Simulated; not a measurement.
# ZnHCl (SMILES [Cl][ZnH]): levels of theory compared

Aim: a comparison of 6 runs (UHF/STO-3G, B2PLYP/STO-3G, B3LYP/STO-3G, PBE0/STO-3G, CCSD/STO-3G, FCI/STO-3G) of ZnHCl. 

Program for the calculation: unnamed code.

93 further runs of the same task are left out: 50 that didn't finish, 43 set aside as unsound or not needed.

### 1 The molecule

ZnHCl has 3 atoms, charge 0, and is taken as a singlet. SMILES: `[Cl][ZnH]`. The Zn2–Cl1 distance was set to 2.628 Å, away from the relaxed value.

Bond lengths: Cl1–Zn2 2.628 Å, Zn2–H3 1.520 Å. Angles: Cl1–Zn2–H3 180.0°.

### 2 The energy at UHF/STO-3G (run 1)

The input, run.yaml:

```yaml
crystal:
  periodic: [false, false, false]
  atoms:
    - symbol: Cl
      position_ang: [2.069261, -0.750713, 1.041593]
    - symbol: Zn
      position_ang: [-0.168900, 0.036300, -0.087800]
    - symbol: H
      position_ang: [-1.463600, 0.492300, -0.741100]
basis:
  gaussian: {orbitals: STO-3G}
magnetization: {spin_polarized: true}
hamiltonian: {xc: hf}
accuracy: high
```

Run with:

```sh
$ dft run run.yaml --threads 1 --pin off --max-ram 2610MiB --events-out events.jsonl --progress --plain --runs-dir runs
```

The log of the run, cut to the lines that bear on the results:

```text
Warning: RAYON_NUM_THREADS=1 ignored (pool sized by the plan → 1); use --threads N
Functional definition: HF
  name "HF"
[...]
389 factors; integrals over basis functions are off by at most 1.7e-8 eV
[...]
mean field -60206.88947242 eV, -2212.5623784162 hartree, gradient 4.8e-8 eV, S^2 1.950681; 9 other end points of the search recorded, 0 dependent functions left out
reference -60206.88947242 eV, -2212.5623784162 hartree; 24, 24 occupied and 4, 4 virtual orbitals, 389 factors
Total energy: -60206.88947242 eV, -2212.5623784162 hartree
```

It took 13 s on 1 thread of Arm Neoverse V1, shared host; peak memory 0.094 GiB.

### 3 The energy at B2PLYP/STO-3G (run 2)

The input, in.yaml:

```yaml
basis:
  gaussian:
    orbitals: STO-3G
crystal:
  periodic: [false, false, false]
  atoms:
    - {symbol: Cl, position_ang: [2.069261, -0.750713, 1.041593]}
    - {symbol: Zn, position_ang: [-0.168900, 0.036300, -0.087800]}
    - {symbol: H, position_ang: [-1.463600, 0.492300, -0.741100]}
correlation:
  frozen_orbitals: {Cl: 5, H: 0, Zn: 5}
accuracy: high
hamiltonian:
  xc: {name: B2PLYP}
```

Run with:

```sh
$ dft run in.yaml --threads 1 --pin off --max-ram 2610MiB --events-out events.jsonl --progress --plain --runs-dir runs
```

The log of the run, cut to the lines that bear on the results:

```text
Warning: RAYON_NUM_THREADS=1 ignored (pool sized by the plan → 1); use --threads N
Functional definition: B2PLYP
  name "B2PLYP"
[...]
389 factors; integrals over basis functions are off by at most 1.7e-8 eV
[...]
mean field -60240.37018930 eV, -2213.7927720673 hartree, gradient 2.9e-8 eV, S^2 0.000000; 0 other end points of the search recorded, 0 dependent functions left out; unrestricted orbitals would lower it
10 core orbitals not correlated: weight in the atoms' cores, before any rotation towards them, 1.000 or more for the frozen orbitals, at most 0.000 for the correlated occupied ones
reference -60240.37020647 eV, -2213.7927726982 hartree; 14, 14 occupied and 4, 4 virtual orbitals, 389 factors
second order -4.29139386 eV of doubles, -0.00000000 eV of singles
Total energy: -60241.52888281 eV, -2213.8353532684 hartree
```

Run time: 4.5 s. Hardware: 1 thread of Arm Neoverse V1, shared host; peak memory 0.11 GiB.

Run 3 isn't shown in full; the table further down has it.

### 4 The energy at PBE0/STO-3G (run 4)

The input, in.yaml:

```yaml
crystal:
  periodic: [false, false, false]
  atoms:
    - symbol: Cl
      position_ang: [2.069261, -0.750713, 1.041593]
    - symbol: Zn
      position_ang: [-0.168900, 0.036300, -0.087800]
    - symbol: H
      position_ang: [-1.463600, 0.492300, -0.741100]
basis:
  gaussian:
    orbitals: STO-3G
hamiltonian:
  xc: {name: PBE0}
accuracy: high
```

Run with:

```sh
$ dft run in.yaml --threads 1 --pin off --max-ram 2610MiB --events-out events.jsonl --progress --plain --runs-dir runs
```

The log of the run:

```text
Warning: RAYON_NUM_THREADS=1 ignored (pool sized by the plan → 1); use --threads N
Functional definition: PBE0
  name "PBE0"
  parameter a = 0.25
  parameter kappa = 0.804
  parameter beta = 0.06672455060314922
  exchange = (1 - a)*pbe_x(kappa = kappa, mu = beta*pi^2/3) + a*exact_x
  correlation = pbe_c(beta = beta)
389 factors; integrals over basis functions are off by at most 1.7e-8 eV
mean field evaluation 1: about -59838.5222 eV, gradient 9.6e1 eV
mean field evaluation 2: about -59977.2255 eV, gradient 7.4e1 eV
mean field evaluation 4: about -60225.0220 eV, gradient 5.0e1 eV
mean field evaluation 8: about -60225.8889 eV, gradient 5.3e1 eV
mean field evaluation 16: about -60245.2615 eV, gradient 3.2e0 eV
mean field evaluation 32: about -60245.3017 eV, gradient 2.1e-1 eV
mean field evaluation 64: about -60236.3168 eV, gradient 5.9e1 eV
mean field -60245.30150983 eV, -2213.9739947541 hartree, gradient 7.7e-8 eV, S^2 0.000000; 4 other end points of the search recorded, 0 dependent functions left out
reference -60245.30151115 eV, -2213.9739948026 hartree; 24, 24 occupied and 4, 4 virtual orbitals, 389 factors
Total energy: -60245.30151115 eV, -2213.9739948026 hartree
```

Run time: 13 s. Hardware: 1 thread of Arm Neoverse V1, shared host; peak memory 0.11 GiB.

Run 5 isn't shown in full; the table further down has it.

### 5 The energy at FCI/STO-3G (run 6)

The input, input.yaml:

```yaml
crystal:
  periodic: [false, false, false]
  atoms:
    - {symbol: Cl, position_ang: [2.069261, -0.750713, 1.041593]}
    - {symbol: Zn, position_ang: [-0.168900, 0.036300, -0.087800]}
    - {symbol: H, position_ang: [-1.463600, 0.492300, -0.741100]}
basis:
  gaussian:
    orbitals: STO-3G
correlation:
  method: fci
  frozen_orbitals: {Cl: 5, H: 0, Zn: 5}
accuracy: high
```

Run with:

```sh
$ dft run input.yaml --threads 1 --pin off --max-ram 2610MiB --events-out events.jsonl --progress --plain --runs-dir runs
```

The log of the run, cut to the lines that bear on the results:

```text
Warning: RAYON_NUM_THREADS=1 ignored (pool sized by the plan → 1); use --threads N
[... 2 set-up lines as earlier in the session ...]
[...]
389 factors; integrals over basis functions are off by at most 1.7e-8 eV
[...]
mean field -60201.74708376 eV, -2212.3733991185 hartree, gradient 2.6e-8 eV, S^2 0.000000; 1 other end points of the search recorded, 0 dependent functions left out; unrestricted orbitals would lower it
[...]
unrestricted determinant -60206.88947123 eV, -2212.5623783724 hartree, S^2 1.9507
10 core orbitals not correlated: weight in the atoms' cores, before any rotation towards them, 1.000 or more for the frozen orbitals, at most 0.000 for the correlated occupied ones
reference -60201.74708376 eV, -2212.3733991185 hartree; 14, 14 occupied and 4, 4 virtual orbitals, 389 factors
state -60208.18706964 eV, -2212.6100642342 hartree
Total energy: -60208.18706964 eV, -2212.6100642342 hartree
```

Wall time 3.1 min (1 thread of Arm Neoverse V1, shared host); peak memory 0.66 GiB.

### 6 All runs side by side

| run | level | frozen core orbitals | energy (Eh) | wall time |
| --- | --- | --- | --- | --- |
| 1 | UHF/STO-3G | – | -2212.562378 | 13 s |
| 2 | B2PLYP/STO-3G | 10 | -2213.835353 | 4.5 s |
| 3 | B3LYP/STO-3G | – | -2214.320365 | 20 s |
| 4 | PBE0/STO-3G | – | -2213.973995 | 13 s |
| 5 | CCSD/STO-3G | 10 | -2212.515885 | 1.2 s |
| 6 | FCI/STO-3G | 10 | -2212.610064 | 3.1 min |

### 7 What came out

| quantity | value |
| --- | --- |
| run 6: total energy | -2212.61006 Eh |
| run 6: correlation energy (10 core orbitals frozen) | -236.7 mEh |

**Reading.** Against full CI in this basis: UHF +47.7 mEh; CCSD +94.2 mEh. Totals of different functionals can't be ranked against each other. In run 5 the T1 diagnostic is large, so a single reference may not serve. In runs 2, 5 the log says that unrestricted orbitals would lower the reference, so the values rest on an unstable closed-shell determinant (other closed-shell runs at this shape may share the fault). In runs 1, 2, 3, 4, 5, 6 the basis is minimal, so the values are rough. Spin contamination of the reference: run 1 ⟨S²⟩ = 1.95. Where it is this large, the reference is a mixture of spin states, and values that rest on it are in doubt. All runs together took 4 min, the longest 3.1 min.
